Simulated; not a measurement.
# Ba: a surface, (111), 3 layers

What do the surfaces of Ba (111), 3 layers cost, and how tightly do they hold an electron? The runs shown use PAW. Its runs: bulk cell relaxed (PAW); bulk in the slab's orientation (PAW); the reference run (PAW); atoms relaxed (PAW); no images along the normal (PAW); core holes in 3d of Ba (PAW).

Program: an electronic-structure code. Level of theory: DFT, PBE, PAW with the program's default frozen-core files, scalar-relativistic. These are calculated values, not measurements.

**1. The system as given**

It takes space group Im-3m (No. 229, cubic). Conventional cell: a = 5.025 Å, b = 5.025 Å, c = 5.025 Å, α = 90.00°, β = 90.00°, γ = 90.00°. Around Ba (site symmetry m-3m) lie 8 Ba at 4.35 Å.

As a file:

```xyz
1
Lattice="-2.5125 2.5125 2.5125 2.5125 -2.5125 2.5125 2.5125 2.5125 -2.5125" Properties=species:S:1:pos:R:3 pbc="T T T"
Ba    0.0000    0.0000    0.0000
```

**2. Bulk cell relaxed, PAW**

Contents of input.yaml:

```yaml
crystal:
  lattice:
    - [-2.5124974217, 2.5124974217, 2.5124974217]
    - [2.5124974217, -2.5124974217, 2.5124974217]
    - [2.5124974217, 2.5124974217, -2.5124974217]
  atoms:
    - { symbol: Ba, position: [0.0, 0.0, 0.0] }
kpoints:
  mp_grid: { grid: [12, 12, 12] }
scf:
  occupations: { method: fermi_dirac, width: 0.1 }
hamiltonian:
  xc: pbe
  pseudopotentials: { kind: paw }
output:
  forces: true
  stress: true
relax:
  f_tol: 0.005
  max_steps: 40
  cell: {}
```

Launch:

```bash
$ dft run input.yaml --threads 1 --pin off --max-ram 3584MiB --backend cpu --events-out ev --progress --plain --runs-dir out
```

Standard output (excerpt; [...] marks lines left out):

```text
[...]
Pseudopotentials: kind: paw
Pseudopotential: Ba, paw, valence charge 10, recommended cutoff 420 eV (normal)
Functional definition: PBE
[...]
Crystal: 1 atoms, lattice volume = 63.442 Å³
Basis set: ecut = 420 eV, 1253 PW (Γ), exchange–correlation on 60×60×60 points (8 copies of the dense FFT grid, shifted against one another)
Bands: 9, of which v1, the nominal top of the filled ones, is band 5 counted from 1 (4 counted from 0)
Symmetry: 48 space group operations
Space group: Im-3m (ITA 229), of the structure as read, at distance tolerance 4.0e-5 Å
k-points: 72 of 1728
[...]
Fermi energy:    5.795024 eV
[...]
--- Forces (eV/Å), atoms counted from 1 ---
  atom   1  Ba     0.00000000    -0.00000000     0.00000000
[...]
--- Stress (GPa, compression-positive) ---
       -0.005554       0.000000      -0.000000
        0.000000      -0.005554      -0.000000
        0.000000      -0.000000      -0.005554
  P = ⅓ Tr σ = -0.0056 GPa (-0.056 kbar)
--- Relaxed structure (1 steps of the walk, 1 accepted, 1 SCFs on fresh bases) ---
  F+E_penalty+E_count = -5949.56146908 eV   max|allowed force component| = 0.000e0 eV/Å   (the final SCF, on the basis selected at the relaxed cell)
  cell:  # Å, volume = 63.4420 Å³
    - [-2.5124974217, 2.5124974217, 2.5124974217]
    - [2.5124974217, -2.5124974217, 2.5124974217]
    - [2.5124974217, 2.5124974217, -2.5124974217]
  atoms:
    - { symbol: Ba, position: [0.0, 0.0, 0.0] }
```

Run time: 3.9 s. Hardware: 1 thread of Intel Xeon Platinum 8488C (Sapphire Rapids), shared host; peak memory 0.42 GiB.

Step by step:

```
step  energy from step 1 (eV/cell)  largest force component (eV/Å)  pressure (GPa)  volume (Å³)
   1                        0.0000                          0.0000           -0.01        63.44
   2                        0.0000                          0.0000           -0.01        63.44
```

Step 1 is the start. Step 2 repeats the geometry before on a plane-wave basis chosen anew for that cell, so the energy can jump there without any move; the table keeps such jumps.

| input's cell | before | after | change |
| --- | --- | --- | --- |
| a (Å) | 4.352 | 4.352 | +0.0 % |
| b (Å) | 4.352 | 4.352 | +0.0 % |
| c (Å) | 4.352 | 4.352 | +0.0 % |
| volume (Å³/atom) | 63.44 | 63.44 | +0.0 % |

**3. Bulk in the slab's orientation, PAW**

Contents of input.yaml:

```yaml
crystal:
  lattice:
    - [0.0, 5.0249948434, -5.0249948434]
    - [-5.0249948434, 0.0, 5.0249948434]
    - [2.5124974217, 2.5124974217, 2.5124974217]
  atoms:
    - { symbol: Ba, position: [0.0, 0.0, 0.0] }
    - { symbol: Ba, position: [0.333333333, 0.666666667, 0.333333333] }
    - { symbol: Ba, position: [0.666666667, 0.333333333, 0.666666667] }
kpoints:
  mp_grid: { grid: [6, 6, 8] }
scf:
  occupations: { method: fermi_dirac, width: 0.1 }
hamiltonian:
  xc: pbe
  pseudopotentials: { kind: paw }
output:
  forces: true
  stress: true
  eigenvalues: true
```

Launch:

```bash
$ dft run input.yaml --threads 1 --pin off --max-ram 3584MiB --backend cpu --events-out ev --progress --plain --runs-dir out
```

Standard output (excerpt; [...] marks lines left out):

```text
[...]
[... 3 set-up lines as earlier in the session ...]
[...]
Crystal: 3 atoms, lattice volume = 190.326 Å³
Basis set: ecut = 420 eV, 3717 PW (Γ), exchange–correlation on 96×96×60 points (8 copies of the dense FFT grid, shifted against one another)
Bands: 19, of which v1, the nominal top of the filled ones, is band 15 counted from 1 (14 counted from 0)
[...]
  atom   1  Ba     0.00000000     0.00000000     0.00000000
  atom   2  Ba     0.00000000     0.00000000     0.00000000
  atom   3  Ba    -0.00000000     0.00000000     0.00000000
[...]
--- Stress (GPa, compression-positive) ---
       -0.008828      -0.002850      -0.002850
       -0.002850      -0.008828      -0.002850
       -0.002850      -0.002850      -0.008828
  P = ⅓ Tr σ = -0.0088 GPa (-0.088 kbar)
--- Band table (eV; the first three rows and the last of 44) ---
[... band rows left out ...]
[...]
```

Run time: 8.2 s. Hardware: 1 thread of Intel Xeon Platinum 8488C (Sapphire Rapids), shared host; peak memory 0.53 GiB.

Read from it: pressure -0.01 GPa; no gap.

**4. The slab**

The slab cell holds 3 atoms: a = 7.106 Å, b = 7.106 Å, c = 22.901 Å, α = 90.00°, β = 90.00°, γ = 120.00°.

**5. Slab as cut, PAW**

Contents of input.yaml:

```yaml
crystal:
  lattice:
    - [7.1064158584, 0.0, 0.0]
    - [-3.5532079292, 6.1543366632, 0.0]
    - [0.0, 0.0, 22.9012]
  atoms:
    - { symbol: Ba, position: [0.1666666665, 0.3333333335, 0.4366587314] }
    - { symbol: Ba, position: [0.5000000005, 0.9999999995, 0.4999999998] }
    - { symbol: Ba, position: [0.8333333335, 0.6666666665, 0.5633412686] }
kpoints:
  mp_grid: { grid: [6, 6, 1] }
scf:
  occupations: { method: fermi_dirac, width: 0.1 }
hamiltonian:
  xc: pbe
  pseudopotentials: { kind: paw }
output:
  forces: true
  stress: true
  eigenvalues: true
  populations: true
efield:
  axis: 3
  amplitude: 0
  dipole_correction: true
```

Launch:

```bash
$ dft run input.yaml --threads 1 --pin off --max-ram 3584MiB --backend cpu --events-out ev --progress --plain --runs-dir out
```

Standard output:

```text
Engine: dft
[... 3 set-up lines as earlier in the session ...]
  parameter kappa = 0.804
  parameter beta = 0.06672455060314922
  exchange = pbe_x(kappa = kappa, mu = beta*pi^2/3)
  correlation = pbe_c(beta = beta)
Crystal: 3 atoms, lattice volume = 1001.590 Å³
Basis set: ecut = 420 eV, 19631 PW (Γ), exchange–correlation on 96×96×320 points (8 copies of the dense FFT grid, shifted against one another)
Bands: 19, of which v1, the nominal top of the filled ones, is band 15 counted from 1 (14 counted from 0)
Symmetry: 6 space group operations
k-points: 7 of 36 (time reversal used)
Non-local potential: Ba, projectors of the file, l = 0: 3, l = 1: 2, l = 2: 2, l = 3: 2
PAW form: soft (Blöchl's): semilocal exchange-correlation on the pseudo side does not see the compensation charge
PAW one-centre angular grid: Ba, 194 points (default); XC on 64 Gauss nodes
Initial density: superposition of atomic densities (neutral atoms: chi_scale 0, normalization atom), corrected by the library's trained network
Initial wavefunctions: pseudopotential atomic-orbital guess
Functional: x = pbe(κ = 0.804, μ = 0.2195149727645171), c = pbe(β = 0.06672455060314922)
SCF iter   1: F=—  HF=-17846.337751 eV  |F-HF|=—  |Δ(HF+E_count)|=         —  Δρ=9.47e-4  dr2=6.15e-2  ethr=1.77e-3  p=0.000 e·Å  D=1.49e-10 V/Å  ΔV_dip=-0.00 eV  dr2_dipole=2.88e-10  V_vac-E_F(+/−)=2.28/2.28 eV  ⟨swp⟩=16.4  Hψ=2943  notcnv=0
efield: sawtooth ramp at fractional position 0.9500 (placed from the atoms, in the widest stretch of the axis that holds none; the zero of the levels goes with the place), width 0.1000; the density the first Hamiltonian is built on has a dipole p = 0.000 e·Å; the dipole correction subtracts the counter field D = 1.49e-10 V/Å, which shifts the + side's vacuum level by -0.00 eV against the − side's; the planar-averaged density in the ramp window peaks in size at 1.2e-6 e/Å³
automatic band count: the SCF goes on with 23 bands, as 19 were too few: the levels above may hold too much charge
preconditioner: auto → LDOS  [metal: Δε(μ)=0.049 eV  Ē_g=1.403 eV  σ=0.100 eV  W_gap=0.12  n_scr=64 (ndim 8)  ℏωp=2.9 eV  f_vac=0.642  D(μ)=8.30/eV (n_scr^D=38)  β→1.0]
SCF iter   2: F=—  HF=-17846.332821 eV  |F-HF|=—  |Δ(HF+E_count)|=   4.93e-3  Δρ=3.26e-4  dr2=3.52e-3  ethr=2.05e-4  p=0.000 e·Å  D=1.87e-6 V/Å  ΔV_dip=-0.00 eV  dr2_dipole=1.46e-9  V_vac-E_F(+/−)=2.40/2.40 eV  ⟨swp⟩=2.4  Hψ=264  notcnv=0
SCF iter   3: F=—  HF=-17846.335186 eV  |F-HF|=—  |Δ(HF+E_count)|=   2.36e-3  Δρ=1.56e-4  dr2=6.59e-4  ethr=1.17e-5  p=0.000 e·Å  D=3.84e-6 V/Å  ΔV_dip=-0.00 eV  dr2_dipole=1.74e-9  V_vac-E_F(+/−)=2.42/2.42 eV  ⟨swp⟩=2.1  Hψ=273  notcnv=0
SCF iter   4: F=—  HF=-17846.335376 eV  |F-HF|=—  |Δ(HF+E_count)|=   1.90e-4  Δρ=5.78e-5  dr2=1.23e-4  ethr=2.20e-6  p=0.000 e·Å  D=1.58e-6 V/Å  ΔV_dip=-0.00 eV  dr2_dipole=3.76e-12  V_vac-E_F(+/−)=2.43/2.43 eV  ⟨swp⟩=2.0  Hψ=268  notcnv=0
SCF iter   5: F=—  HF=-17846.335453 eV  |F-HF|=—  |Δ(HF+E_count)|=   7.76e-5  Δρ=1.88e-5  dr2=1.52e-5  ethr=4.11e-7  p=-0.000 e·Å  D=-1.55e-9 V/Å  ΔV_dip=0.00 eV  dr2_dipole=2.82e-11  V_vac-E_F(+/−)=2.43/2.43 eV  ⟨swp⟩=2.1  Hψ=281  notcnv=0
SCF iter   6: F=—  HF=-17846.335517 eV  |F-HF|=—  |Δ(HF+E_count)|=   6.39e-5  Δρ=5.96e-6  dr2=1.42e-6  ethr=5.06e-8  p=0.000 e·Å  D=2.45e-7 V/Å  ΔV_dip=-0.00 eV  dr2_dipole=3.84e-12  V_vac-E_F(+/−)=2.43/2.43 eV  ⟨swp⟩=2.4  Hψ=234  notcnv=0
SCF iter   7: F=—  HF=-17846.335517 eV  |F-HF|=—  |Δ(HF+E_count)|=   2.47e-7  Δρ=2.61e-6  dr2=2.29e-7  ethr=4.73e-9  p=0.000 e·Å  D=2.95e-8 V/Å  ΔV_dip=-0.00 eV  dr2_dipole=2.10e-13  V_vac-E_F(+/−)=2.43/2.43 eV  ⟨swp⟩=3.0  Hψ=322  notcnv=0
SCF iter   8: F=-17846.335517 eV  HF=-17846.335517 eV  |F-HF|=1.34e-8  |Δ(HF+E_count)|=   2.55e-8  Δρ=8.91e-7  dr2=2.71e-8  ethr=3.33e-10  p=0.000 e·Å  D=1.33e-8 V/Å  ΔV_dip=-0.00 eV  dr2_dipole=9.16e-13  V_vac-E_F(+/−)=2.43/2.43 eV  ⟨swp⟩=11.3  Hψ=811  notcnv=0
SCF 1 converged in 8 iterations: F = -17846.335517 eV  dr2 = 2.71e-8
SCF converged after 8 iterations
Free energy (F): -17846.335517 eV
Harris-Foulkes:  -17846.335517 eV  (|F-HF|=1.34e-8)
Internal energy: -17846.071835 eV  (E = F + TS)
E sigma→0 (E₀):  -17846.203676 eV
Entropy (-TS):   -0.263683 eV (-87.894 meV/atom)
Fermi energy:    -0.775226 eV
Dipole field:    D = -0.000001 V/Å  (p = -0.000003 e·Å, saw-weighted, corrected)
Work function:   Φ+ = 2.4332 eV   Φ− = 2.4332 eV
Levels:          The Fermi level and band energies are counted from a zero that moves with the ramp; work functions are not
--- Per-component energies (eV) ---
  E_band       = -470.415971
  E_kinetic    = 494.880770
  E_local      = -5943.482331  (includes V_loc(G=0)·N_el)
  E_nonlocal   = 171.061805
  E_hartree    = 2654.939236
  E_xc         = -495.722320
  E_vxc        = -395.553770  (∫ρ·V_xc dr)
  E_paw        = -15677.346564  (= ΣΔE_a)
  E_vpaw       = -107.201113  (= ΣTr[D̂ρ^β])
  E_aug_tail   = -0.000005  (compensation charges beyond the density's cutoff)
  E_efield     = 0.000000  (sawtooth field / dipole correction)
  E_vefield    = 0.000000  (∫n·V_field dr)
  E_ewald      = 949.597576
  E_smearing   = -0.263683  (= −TS)
  E_closure    = -0.000000  (closes the sum)
  Σ components = -17846.335517   (vs F -17846.335517, Δ=0.00e0)
--- Forces (eV/Å), atoms counted from 1 ---
  atom   1  Ba     0.00000000     0.00000000     0.23897392
  atom   2  Ba     0.00000000    -0.00000000     0.00000040
  atom   3  Ba    -0.00000000    -0.00000000    -0.23897368
  max |Σ_I F_I| component: 6.40e-7 eV/Å
--- Stress (GPa, compression-positive) ---
       -0.117072      -0.000000      -0.000000
       -0.000000      -0.117072       0.000000
       -0.000000       0.000000      -0.110903
  P = ⅓ Tr σ = -0.1150 GPa (-1.150 kbar)
--- Band table (eV; the first three rows and the last of 7) ---
  k-point 0: bands = ["-30.5132", "-30.5087", "-30.1599", "-15.7072", "-15.6791", "-15.6451", "-15.6451", "-15.6358", "-15.6358", "-15.4166", "-15.2489", "-15.2489", "-2.7723", "-1.0897", "-0.7042", "-0.7042", "-0.1015", "-0.1015", "-0.0443", "-0.0443", "-0.0378", "0.1222", "0.5465"]
  k-point 1: bands = ["-30.5128", "-30.5089", "-30.1601", "-15.7088", "-15.6836", "-15.6624", "-15.6538", "-15.6225", "-15.6210", "-15.4107", "-15.2539", "-15.2462", "-2.6252", "-1.0747", "-0.7598", "-0.6152", "-0.3467", "-0.1184", "-0.1037", "0.0389", "0.0396", "0.2308", "0.5984"]
  k-point 2: bands = ["-30.5118", "-30.5094", "-30.1606", "-15.7143", "-15.6915", "-15.6794", "-15.6464", "-15.6195", "-15.6091", "-15.3999", "-15.2627", "-15.2408", "-2.2141", "-1.1196", "-0.8478", "-0.7169", "-0.3689", "-0.2204", "-0.1139", "0.0220", "0.1666", "0.4149", "0.6987"]
  k-point 6: bands = ["-30.5105", "-30.5105", "-30.1609", "-15.7141", "-15.7141", "-15.6412", "-15.6360", "-15.6360", "-15.6293", "-15.3890", "-15.2520", "-15.2520", "-1.4072", "-1.3522", "-1.3522", "-0.4811", "-0.4811", "-0.3869", "-0.0176", "0.1036", "0.1036", "0.6227", "0.6804"]
--- Löwdin populations: 3 sites ---
  site symbol       q [e]
     0     Ba      9.4008
     1     Ba      9.2468
     2     Ba      9.4008
  spilling = 0.065051 (of n_electrons = 30.000000)
```

It took 20 s on 1 thread of Intel Xeon Platinum 8488C (Sapphire Rapids), shared host; peak memory 0.81 GiB.

Read from it: no gap; largest force 0.239 eV/Å; work function 2.43 eV.

**6. Atoms relaxed, PAW**

input.yaml: that of step 5 with these lines changed.

```diff
@@ -20,3 +20,5 @@
   eigenvalues: true
-  populations: true
+relax:
+  f_tol: 0.01
+  max_steps: 40
 efield:
```

Launch:

```bash
$ dft run input.yaml --threads 1 --pin off --max-ram 3584MiB --backend cpu --events-out ev --progress --plain --runs-dir out
```

Standard output (excerpt; [...] marks lines left out):

```text
Warning: output.stress: scf.convergence.dr2_threshold = 1e-7 eV (the SCF's general default) is looser than the 3e-10 eV advised for a printed stress (1e-10 eV for each atom of the cell: 3). What an SCF threshold leaves in a stress goes as its square root, and in the free energy as the [...]
[... 3 set-up lines as earlier in the session ...]
[...]
Crystal: 3 atoms, lattice volume = 1001.590 Å³
[...]
relax step   2: F+E_penalty+E_count = -17846.37100996 eV  Δ(F+E_penalty+E_count) = -3.549e-2 eV  max|allowed force component| = 2.088e-1 eV/Å  Δτ_max = 0.0791 Å  (5 SCF iters, dr2 threshold 3.57e-6 eV, accepted)
[...]
relax step   3: F+E_penalty+E_count = -17846.43632518 eV  Δ(F+E_penalty+E_count) = -6.532e-2 eV  max|allowed force component| = 1.244e-1 eV/Å  Δτ_max = 0.1950 Å  (6 SCF iters, dr2 threshold 2.72e-6 eV, accepted)
SCF iter   1: F=—  HF=-17846.471298 eV  |F-HF|=—  |Δ(HF+E_count)|=         —  Δρ=1.52e-3  dr2=7.14e-2  ethr=2.27e-3  p=0.000 e·Å  D=3.43e-8 V/Å  ΔV_dip=-0.00 eV  dr2_dipole=1.69e-10  V_vac-E_F(+/−)=2.52/2.52 eV  ⟨swp⟩=6.0  Hψ=738  notcnv=0
[...]
```

(Continued in part 2 of 3.)
